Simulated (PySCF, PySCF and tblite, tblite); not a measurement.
# C₅H₇FO₂: a path driven as rotation about a bond, and NMR exchange

Aim: the barrier and rate of rotation about a bond in C₅H₇FO₂ (`CC(=O)/C(F)=C(/C)O`), and what it does to NMR lines.

Computed with tblite 0.8.0 (tight binding) and PySCF 2.14.0 (DFT, with response routines of our own); each step states its level. Atoms count from 0 throughout.

### 1 The starting structure

15 atoms, charge 0, multiplicity 1; geometry from: force field or distance geometry start.

Bonds of the start (Å): C0–C1 1.51, C0–H10 1.09, C0–H8 1.09, C0–H9 1.09, C1–C3 1.49, C1–O2 1.24, C3–C5 1.35, C3–F4 1.34, C5–C6 1.49, C5–O7 1.38, C6–H11 1.09, C6–H12 1.09, C6–H13 1.10, O7–H14 0.98.

### 2 GFN2-xTB relaxation, start minimum

What the job is given:

```
{"job": {"xc": "GFN2-xTB", "basis": "xTB", "kind": "relax"}, "charge": 0, "multiplicity": 1}
C      2.570800     0.033100    -0.505200
C      1.196900    -0.597500    -0.461600
O      1.040300    -1.806500    -0.668100
C      0.052600     0.282900    -0.110500
F      0.363800     1.565600     0.141200
C     -1.218100    -0.163200    -0.020600
C     -2.359000     0.734900     0.331700
O     -1.575500    -1.473900    -0.244100
H      2.897500     0.280100     0.508700
H      2.529300     0.934400    -1.120600
H      3.271900    -0.665000    -0.953000
H     -3.098600     0.737200    -0.474100
H     -2.048700     1.766100     0.522600
H     -2.848600     0.370500     1.241300
H     -0.778900    -1.990700    -0.465800
```

The run is started by

```bash
OMP_NUM_THREADS=1 python ens_run.py task.json out
```

The driver reads the study from task.json and runs its stages one after another.

The log of the run:

```text
step      E/eV     max force
  0    -738.01398    1.900
  1    -738.09097    0.893
  2    -738.10683    0.519
  3    -738.11690    0.270
  4    -738.12491    0.237
  5    -738.12780    0.210
  6    -738.13311    0.123
  7    -738.13458    0.104
  8    -738.13593    0.096
  9    -738.13742    0.097
 10    -738.13884    0.102
 11    -738.13980    0.075
 12    -738.14043    0.066
 13    -738.14083    0.063
 14    -738.14104    0.035
 15    -738.14113    0.023
 16    -738.14119    0.021
 17    -738.14125    0.024
 18    -738.14129    0.018
 19    -738.14132    0.016
 20    -738.14134    0.017
 21    -738.14136    0.016
 22    -738.14139    0.013
 23    -738.14141    0.013
 24    -738.14143    0.012
 25    -738.14146    0.015
 26    -738.14149    0.017
 27    -738.14152    0.015
 28    -738.14156    0.020
 29    -738.14163    0.023
 30    -738.14171    0.025
 31    -738.14177    0.020
 32    -738.14180    0.012
 33    -738.14182    0.011
 34    -738.14184    0.014
 35    -738.14188    0.015
 36    -738.14192    0.015
 37    -738.14196    0.016
 38    -738.14200    0.017
 39    -738.14206    0.023
 40    -738.14216    0.026
 41    -738.14232    0.033
 42    -738.14253    0.039
 43    -738.14272    0.040
 44    -738.14288    0.040
 45    -738.14296    0.038
 46    -738.14306    0.015
 47    -738.14308    0.011
 48    -738.14310    0.011
 49    -738.14312    0.016
 50    -738.14315    0.015
 51    -738.14316    0.011
 52    -738.14317    0.009
 53    -738.14318    0.008
 54    -738.14318    0.005
 55    -738.14318    0.004
 56    -738.14319    0.003
```

Gain 0.129 eV; displacement 0.09 Å root mean square.

### 3 Relaxed scan, rotation

What the job is given:

```
{"job": {"xc": "GFN2-xTB", "basis": "xTB", "coordinate": [["t", [3, 5, 7, 14], 0.5], ["t", [6, 5, 7, 14], 0.5]], "kind": "drive"}, "charge": 0, "multiplicity": 1}
C      2.538595     0.018195    -0.505813
C      1.175867    -0.606102    -0.466767
O      0.977471    -1.793989    -0.724018
C      0.076111     0.256526    -0.105417
F      0.367941     1.560748     0.164812
C     -1.216879    -0.164653    -0.021246
C     -2.349747     0.728670     0.357283
O     -1.539702    -1.422865    -0.276540
H      2.778555     0.429310     0.473311
H      2.542368     0.841648    -1.217857
H      3.278812    -0.723925    -0.789881
H     -3.090531     0.726769    -0.440377
H     -2.002887     1.740897     0.536955
H     -2.830481     0.338356     1.252788
H     -0.709907    -1.921598    -0.515292
```

The log of the run:

```text
point  coordinate     E/eV
  0    -75.700     -738.10159
  1    -61.300     -737.98904
  2    -46.400     -737.83076
  3    -31.300     -737.67156
  4    -15.800     -737.54623
  5     -0.300     -737.47643
  6     15.200     -737.47069
  7     30.500     -737.50841
  8     45.500     -737.56591
  9     60.400     -737.62001
 10     75.300     -737.65722
 11     90.000     -737.66999
```

The highest point is number 6, 14.5 kcal/mol above the first.

### 4 Nudged elastic band, leg 1

The job, as its differences from that of step 3:

```diff
@@ -1,2 +1,2 @@
-{"job": {"xc": "GFN2-xTB", "basis": "xTB", "coordinate": [["t", [3, 5, 7, 14], 0.5], ["t", [6, 5, 7, 14], 0.5]], "kind": "drive"}, "charge": 0, "multiplicity": 1}
+{"job": {"xc": "GFN2-xTB", "basis": "xTB", "kind": "neb"}, "charge": 0, "multiplicity": 1}
 C      2.538595     0.018195    -0.505813
```

The log of the run:

```text
image   E - E0 / eV
  0       0.0000
  1       0.0774
  2       0.3523
  3       0.6342
  4       0.6763
  5       0.5371
  6       0.4722
```

The highest point is number 4, 15.6 kcal/mol above the first.

### 5 Saddle search, leg 1

What the job is given:

```
{"job": {"xc": "GFN2-xTB", "basis": "xTB", "kind": "saddle"}, "charge": 0, "multiplicity": 1}
C      2.597997     0.115359    -0.370307
C      1.290008    -0.627921    -0.343098
O      1.191190    -1.814910    -0.553086
C      0.123466     0.206785     0.009389
F      0.420265     1.468185     0.422167
C     -1.165388    -0.179485     0.007946
C     -2.287832     0.684490     0.494374
O     -1.503114    -1.380550    -0.532359
H      2.796077     0.544906     0.610039
H      2.542316     0.933608    -1.085232
H      3.400008    -0.564216    -0.644018
H     -3.071014     0.717677    -0.260808
H     -1.941511     1.690170     0.707448
H     -2.718140     0.257929     1.401235
H     -1.674328    -2.052026     0.136308
```

The log of the run:

```text
step      E/eV     max force
  0    -737.46686   0.0290
  1    -737.46720   0.1388
  2    -737.46739   0.0388
  3    -737.46776   0.0314
  4    -737.46775   0.0789
  5    -737.46792   0.0041
  6    -737.46801   0.0144
  7    -737.46803   0.0054
  8    -737.46803   0.0014
lowest wavenumbers (cm-1): -520.1 59.8 90.6 114.8 135.8 164.9
```

Point group C1; 1 imaginary mode, 520i cm⁻¹, carried by H14. Steps downhill from it reached both ends.

### 6 Shieldings, start: B3LYP/pcSseg-1

What the job is given:

```
{"job": {"kind": "nmr", "xc": "B3LYP", "basis": "pcSseg-1", "pop": false}, "charge": 0, "multiplicity": 1}
C      2.538595     0.018195    -0.505813
C      1.175867    -0.606102    -0.466767
O      0.977471    -1.793989    -0.724018
C      0.076111     0.256526    -0.105417
F      0.367941     1.560748     0.164812
C     -1.216879    -0.164653    -0.021246
C     -2.349747     0.728670     0.357283
O     -1.539702    -1.422865    -0.276540
H      2.778555     0.429310     0.473311
H      2.542368     0.841648    -1.217857
H      3.278812    -0.723925    -0.789881
H     -3.090531     0.726769    -0.440377
H     -2.002887     1.740897     0.536955
H     -2.830481     0.338356     1.252788
H     -0.709907    -1.921598    -0.515292
```

The log of the run:

```text
coarse grid: 13032 points
cycle   1  E = -444.7075695454  dE =  1.258e+00  |g| = 1.073e+00  |ddm| = 3.495e+00
cycle   2  E = -444.0282048265  dE =  6.794e-01  |g| = 2.146e+00  |ddm| = 2.912e+00
cycle   3  E = -444.8936204121  dE = -8.654e-01  |g| = 3.101e-01  |ddm| = 2.346e+00
cycle   4  E = -444.9122163513  dE = -1.860e-02  |g| = 1.153e-01  |ddm| = 3.443e-01
cycle   5  E = -444.9140194927  dE = -1.803e-03  |g| = 4.593e-02  |ddm| = 1.023e-01
cycle   6  E = -444.9144309934  dE = -4.115e-04  |g| = 1.262e-02  |ddm| = 4.489e-02
cycle   7  E = -444.9144587561  dE = -2.776e-05  |g| = 4.908e-03  |ddm| = 1.268e-02
cycle   8  E = -444.9144638603  dE = -5.104e-06  |g| = 9.659e-04  |ddm| = 4.696e-03
final grid: 127664 points
cycle   9  E = -444.9988168404  dE = -4.238e-05  |g| = 8.533e-03  |ddm| = 3.049e-02
cycle  10  E = -444.9987857142  dE =  3.113e-05  |g| = 1.538e-02  |ddm| = 1.741e-02
cycle  11  E = -444.9988303267  dE = -4.461e-05  |g| = 2.597e-03  |ddm| = 1.290e-02
cycle  12  E = -444.9988316236  dE = -1.297e-06  |g| = 3.804e-04  |ddm| = 2.187e-03
cycle  13  E = -444.9988316395  dE = -1.595e-08  |g| = 1.841e-04  |ddm| = 3.934e-04
cycle  14  E = -444.9988316453  dE = -5.792e-09  |g| = 3.733e-05  |ddm| = 1.445e-04
cycle  15  E = -444.9988316455  dE = -2.365e-10  |g| = 1.535e-05  |ddm| = 4.080e-05
converged SCF energy = -444.9988316455

GIAO shielding tensors (ppm)
atom      isotropic    diamagn.    paramagn.     s11        s22        s33       span
  0 C      153.770     249.757     -95.987    138.127    140.519    182.663     44.535
  1 C      -19.907     250.684    -270.592    -88.745    -62.062     91.084    179.830
  2 O     -166.406     404.972    -571.378   -558.318   -262.479    321.580    879.897
  3 C       28.097     258.550    -230.452    -42.578     44.916     81.955    124.533
  4 F      358.096     478.640    -120.544    327.486    363.193    383.610     56.123
  5 C        8.750     254.040    -245.290    -70.395     -2.484     99.129    169.525
  6 C      164.619     247.811     -83.193    150.840    160.585    182.432     31.592
  7 O      176.272     394.306    -218.034     74.374    167.132    287.312    212.938
  8 H       29.288      29.857      -0.569     25.762     29.090     33.011      7.248
  9 H       29.282      29.470      -0.189     25.743     29.108     32.993      7.250
 10 H       29.783      28.056       1.727     26.457     28.196     34.695      8.238
 11 H       29.822      27.635       2.187     26.227     27.564     35.674      9.447
 12 H       29.309      30.224      -0.915     24.333     29.938     33.655      9.322
 13 H       29.808      28.047       1.762     26.239     27.514     35.672      9.432
 14 H       19.305      33.065     -13.760      7.015     17.464     33.435     26.420
```

It took 17 s on 1 thread of INTEL XEON PLATINUM 8581C at 2.10GHz, shared host; peak memory 0.77 GiB.

Key values: HOMO -6.69 eV, LUMO -1.70 eV; dipole 1.77 D.

### 7 Shieldings, saddle of leg 1: B3LYP/pcSseg-1

What the job is given:

```
{"job": {"kind": "nmr", "xc": "B3LYP", "basis": "pcSseg-1", "pop": false}, "charge": 0, "multiplicity": 1}
C      2.592929     0.121513    -0.393557
C      1.293982    -0.634546    -0.322470
O      1.200050    -1.825421    -0.511096
C      0.127180     0.196957     0.035910
F      0.422639     1.459644     0.446892
C     -1.162391    -0.186082     0.027366
C     -2.286843     0.688471     0.485299
O     -1.506109    -1.389972    -0.504074
H      2.809869     0.566424     0.576086
H      2.507337     0.930375    -1.116586
H      3.395611    -0.551719    -0.679341
H     -2.995676     0.816734    -0.331552
H     -1.921923     1.658077     0.807512
H     -2.815018     0.208884     1.309549
H     -1.661639    -2.059340     0.170061
```

The log of the run:

```text
coarse grid: 13032 points
cycle   1  E = -444.6485626170  dE =  1.250e+00  |g| = 1.127e+00  |ddm| = 3.497e+00
cycle   2  E = -443.8637565355  dE =  7.848e-01  |g| = 2.276e+00  |ddm| = 3.859e+00
cycle   3  E = -444.8590895277  dE = -9.953e-01  |g| = 3.419e-01  |ddm| = 3.168e+00
cycle   4  E = -444.8807565487  dE = -2.167e-02  |g| = 1.275e-01  |ddm| = 3.748e-01
cycle   5  E = -444.8831610819  dE = -2.405e-03  |g| = 3.957e-02  |ddm| = 1.148e-01
cycle   6  E = -444.8834838270  dE = -3.227e-04  |g| = 8.166e-03  |ddm| = 3.775e-02
cycle   7  E = -444.8834961502  dE = -1.232e-05  |g| = 2.479e-03  |ddm| = 6.974e-03
cycle   8  E = -444.8834973270  dE = -1.177e-06  |g| = 9.910e-04  |ddm| = 3.054e-03
final grid: 127664 points
cycle   9  E = -444.9702273448  dE = -3.932e-05  |g| = 7.337e-03  |ddm| = 2.861e-02
cycle  10  E = -444.9702051416  dE =  2.220e-05  |g| = 1.308e-02  |ddm| = 1.464e-02
cycle  11  E = -444.9702375763  dE = -3.243e-05  |g| = 2.356e-03  |ddm| = 1.139e-02
cycle  12  E = -444.9702386243  dE = -1.048e-06  |g| = 3.274e-04  |ddm| = 2.156e-03
cycle  13  E = -444.9702386353  dE = -1.106e-08  |g| = 1.645e-04  |ddm| = 3.490e-04
cycle  14  E = -444.9702386398  dE = -4.514e-09  |g| = 2.533e-05  |ddm| = 1.346e-04
cycle  15  E = -444.9702386400  dE = -1.294e-10  |g| = 9.584e-06  |ddm| = 3.316e-05
converged SCF energy = -444.9702386400

GIAO shielding tensors (ppm)
atom      isotropic    diamagn.    paramagn.     s11        s22        s33       span
  0 C      151.141     250.946     -99.805    133.060    137.559    182.803     49.744
  1 C      -14.061     246.755    -260.816   -104.429    -24.916     87.162    191.591
  2 O     -319.074     402.597    -721.672   -918.515   -383.634    344.926   1263.442
  3 C       18.772     257.519    -238.747    -64.645     46.237     74.723    139.367
  4 F      326.905     478.360    -151.456    300.786    331.131    348.797     48.012
  5 C       20.933     252.216    -231.282    -57.251     26.523     93.527    150.778
  6 C      161.022     248.483     -87.461    146.827    155.612    180.628     33.801
  7 O      230.743     389.734    -158.991    146.286    219.323    326.621    180.335
  8 H       29.290      29.883      -0.594     25.724     29.663     32.482      6.759
  9 H       29.408      29.812      -0.405     26.106     29.462     32.656      6.550
 10 H       29.855      28.041       1.814     26.750     28.199     34.616      7.866
 11 H       29.801      28.216       1.585     26.493     27.440     35.469      8.976
 12 H       29.236      30.549      -1.313     24.332     29.785     33.591      9.259
 13 H       30.151      28.706       1.445     26.875     28.056     35.522      8.647
 14 H       29.769      32.587      -2.819     22.987     25.670     40.650     17.663
```

Run time: 18 s. Hardware: 1 thread of INTEL XEON PLATINUM 8581C at 2.10GHz, shared host; peak memory 0.84 GiB.

Key values: HOMO -6.94 eV, LUMO -1.66 eV; dipole 2.49 D.

### 8 Shieldings, end: B3LYP/pcSseg-1

What the job is given:

```
{"job": {"kind": "nmr", "xc": "B3LYP", "basis": "pcSseg-1", "pop": false}, "charge": 0, "multiplicity": 1}
C      2.634342     0.163954    -0.532164
C      1.346450    -0.621183    -0.526174
O      1.280958    -1.795560    -0.811010
C      0.167727     0.163388    -0.142945
F      0.400783     1.476868     0.149987
C     -1.107212    -0.272814    -0.049137
C     -2.241022     0.614885     0.357449
O     -1.391051    -1.553780    -0.327461
H      2.810994     0.587834     0.454341
H      2.557250     0.987825    -1.239047
H      3.458287    -0.486292    -0.810221
H     -2.986263     0.653799    -0.438065
H     -1.892061     1.622212     0.560205
H     -2.717532     0.219675     1.255507
H     -2.335833    -1.723253    -0.217994
```

The log of the run:

```text
coarse grid: 13032 points
cycle   1  E = -444.6520573432  dE =  1.268e+00  |g| = 1.120e+00  |ddm| = 3.519e+00
cycle   2  E = -443.8189003401  dE =  8.332e-01  |g| = 2.305e+00  |ddm| = 4.194e+00
cycle   3  E = -444.8628255688  dE = -1.044e+00  |g| = 3.479e-01  |ddm| = 3.495e+00
cycle   4  E = -444.8851054053  dE = -2.228e-02  |g| = 1.336e-01  |ddm| = 4.003e-01
cycle   5  E = -444.8877270677  dE = -2.622e-03  |g| = 4.266e-02  |ddm| = 1.111e-01
cycle   6  E = -444.8880989692  dE = -3.719e-04  |g| = 9.034e-03  |ddm| = 3.702e-02
cycle   7  E = -444.8881139779  dE = -1.501e-05  |g| = 2.482e-03  |ddm| = 7.642e-03
cycle   8  E = -444.8881151176  dE = -1.140e-06  |g| = 9.495e-04  |ddm| = 3.204e-03
final grid: 127664 points
cycle   9  E = -444.9748571782  dE = -4.053e-05  |g| = 7.766e-03  |ddm| = 3.307e-02
cycle  10  E = -444.9748317266  dE =  2.545e-05  |g| = 1.409e-02  |ddm| = 1.611e-02
cycle  11  E = -444.9748683795  dE = -3.665e-05  |g| = 2.351e-03  |ddm| = 1.236e-02
cycle  12  E = -444.9748694288  dE = -1.049e-06  |g| = 3.581e-04  |ddm| = 2.308e-03
cycle  13  E = -444.9748694419  dE = -1.313e-08  |g| = 1.747e-04  |ddm| = 4.054e-04
cycle  14  E = -444.9748694471  dE = -5.197e-09  |g| = 3.342e-05  |ddm| = 1.504e-04
cycle  15  E = -444.9748694473  dE = -2.044e-10  |g| = 1.656e-05  |ddm| = 4.309e-05
converged SCF energy = -444.9748694473

GIAO shielding tensors (ppm)
atom      isotropic    diamagn.    paramagn.     s11        s22        s33       span
  0 C      151.188     250.807     -99.619    134.797    135.960    182.807     48.010
  1 C      -11.334     246.098    -257.431    -98.387    -23.272     87.659    186.046
  2 O     -305.676     401.831    -707.507   -906.048   -361.735    350.754   1256.802
  3 C       27.935     255.499    -227.564    -39.169     46.441     76.535    115.704
  4 F      345.826     478.172    -132.346    320.561    338.190    378.727     58.166
  5 C       24.729     254.278    -229.549    -44.052     15.526    102.712    146.764
  6 C      163.001     249.561     -86.560    151.391    153.089    184.522     33.131
  7 O      185.799     388.453    -202.655    104.250    218.216    234.929    130.679
  8 H       29.392      30.086      -0.693     25.921     29.694     32.562      6.640
  9 H       29.416      29.636      -0.220     25.995     29.585     32.668      6.674
 10 H       29.931      27.955       1.976     26.856     28.241     34.695      7.839
 11 H       30.059      28.869       1.190     26.714     27.740     35.721      9.007
 12 H       28.982      30.805      -1.824     23.817     29.462     33.666      9.849
 13 H       30.070      29.333       0.737     26.718     27.767     35.725      9.007
 14 H       27.878      31.430      -3.551     21.390     26.892     35.353     13.963
```

It took 17 s on 1 thread of INTEL XEON PLATINUM 8581C at 2.10GHz, shared host; peak memory 0.79 GiB.

Key values: HOMO -6.55 eV, LUMO -1.31 eV; dipole 4.00 D.

### 9 Barriers, rates and exchange

What the job is given:

```
{"job": {"smiles": "CC(=O)C(F)=C(C)O", "charge": 0, "mult": 1, "motion": "rotation", "what": "enol ether", "atoms": [5, 7], "drives": [{"terms": [["t", [3, 5, 7, 14], 0.5], ["t", [6, 5, 7, 14], 0.5]], "by": 180, "n": 12}], "study": "path", "level": {"kind": "nmr", "xc": "B3LYP", "basis": "pcSseg-1"}, "fields": [100, 200, 900], "first": 0, "seed": 716, "kind": "path"}, "charge": 0, "multiplicity": 1}
C      2.538595     0.018195    -0.505813
C      1.175867    -0.606102    -0.466767
O      0.977471    -1.793989    -0.724018
C      0.076111     0.256526    -0.105417
F      0.367941     1.560748     0.164812
C     -1.216879    -0.164653    -0.021246
C     -2.349747     0.728670     0.357283
O     -1.539702    -1.422865    -0.276540
H      2.778555     0.429310     0.473311
H      2.542368     0.841648    -1.217857
H      3.278812    -0.723925    -0.789881
H     -3.090531     0.726769    -0.440377
H     -2.002887     1.740897     0.536955
H     -2.830481     0.338356     1.252788
H     -0.709907    -1.921598    -0.515292
```

The log of the run:

```text
stationary points (kcal/mol above the start)
  n  kind          group   xTB      DFT    lowest mode
  0  minimum      Cs       0.00     0.00      38.0
  1  saddle       C1      15.57    18.15    -520.1
  2  minimum      Cs      10.89    15.28      65.5

GFN2-xTB energies: T/K, barrier G, reaction G (kcal/mol), k forward, k back (1/s)
 150.00    14.87    10.97   1.35e-09   1.28e+07
 200.00    14.85    10.93   0.000489   4.31e+08
 250.00    14.84    10.88       1.12   3.64e+09
 298.15    14.82    10.82        171   1.46e+10
 350.00    14.80    10.74   8.38e+03   4.27e+10
 400.00    14.78    10.66   1.39e+05   9.29e+10
 500.00    14.77    10.47   7.33e+06   2.78e+11

B3LYP/pcSseg-1 + D3(BJ) energies: T/K, barrier G, reaction G (kcal/mol), k forward, k back (1/s)
 150.00    17.45    15.36   2.38e-13   5.69e+09
 200.00    17.43    15.33   7.47e-07   4.17e+10
 250.00    17.41    15.28    0.00625   1.41e+11
 298.15    17.39    15.21       2.21   3.13e+11
 350.00    17.38    15.14        206   5.83e+11
 400.00    17.36    15.05   5.45e+03   9.14e+11
 500.00    17.34    14.87   5.48e+05   1.73e+12
```

Barriers by level (kcal/mol; entropies in cal/(mol K)). Zero-point and thermal terms come from xTB in every row. ΔG‡ leaves symmetry out; the rate counts equivalent paths (a factor of 2); effective ΔG‡, where given, is the barrier that would give that rate by Eyring's equation alone:

| level | ΔE‡ | with zero-point | ΔH‡ | ΔS‡ | ΔG‡ (298 K) | ΔE of reaction | k at 298 K (1/s) | effective ΔG‡ |
| --- | --- | --- | --- | --- | --- | --- | --- | --- |
| GFN2-xTB | 15.57 | 14.88 | 14.91 | 0.3 | 14.82 | 10.89 | 1.7e+02 | 14.41 |
| B3LYP/pcSseg-1 + D3(BJ) | 18.15 | 17.46 | 17.49 | 0.3 | 17.39 | 15.28 | 2.2 | 16.98 |

Sites that the driver pairs across this motion, and where their lines would merge (no couplings; faster rotations, inversion at nitrogen or exchange between molecules can average them sooner):

| nucleus | sites: shielding (ppm) | proton frequency (MHz) | spread (Hz) | coalescence (K) | lines at 298 K |
| --- | --- | --- | --- | --- | --- |
| 17O | O2: -166.4; O2 (end): -305.7 | 900 | 16999 | not given | – |
| 19F | F4: 358.1; F4 (end): 345.8 | 900 | 10395 | not given | – |
| 1H | H14: 19.30; H14 (end): 27.88 | 900 | 7716 | not given | – |
| 13C | C5: 8.8; C5 (end): 24.7 | 900 | 3617 | not given | – |
| 13C | C1: -19.9; C1 (end): -11.3 | 900 | 1941 | not given | – |
| 17O | O7: 176.3; O7 (end): 185.8 | 900 | 1163 | not given | – |
| 13C | C0: 153.8; C0 (end): 151.2 | 900 | 584 | not given | – |
| 13C | C6: 164.6; C6 (end): 163.0 | 900 | 366 | not given | – |

A dash: the driver gave no coalescence for this row (it judged the minor form too scarce).

Rows that set an atom against itself at the end compare its shielding in the two forms.

Lines of quadrupolar nuclei are broad, so their coalescence could hardly be seen.

### 10 Summary of results

| quantity | value |
| --- | --- |
| barrier (B3LYP/pcSseg-1 + D3(BJ)) | ΔE‡ 18.1, ΔG‡(298 K) 17.4 kcal/mol |
| barrier (GFN2-xTB) | ΔE‡ 15.6 kcal/mol |
| rate at 298 K | 2.2 s⁻¹ |
| end of the path | 15.3 kcal/mol from the start |

In words: DFT puts the top 18.1 kcal/mol above the start (xTB: 15.6); the rate from the DFT barrier is 2.2 s⁻¹ at 298 K. An error of 1.4 kcal/mol changes that rate tenfold.

Hardware used for the timed runs behind this: one thread of Intel Xeon Platinum 8581C. The machines were shared with other jobs.
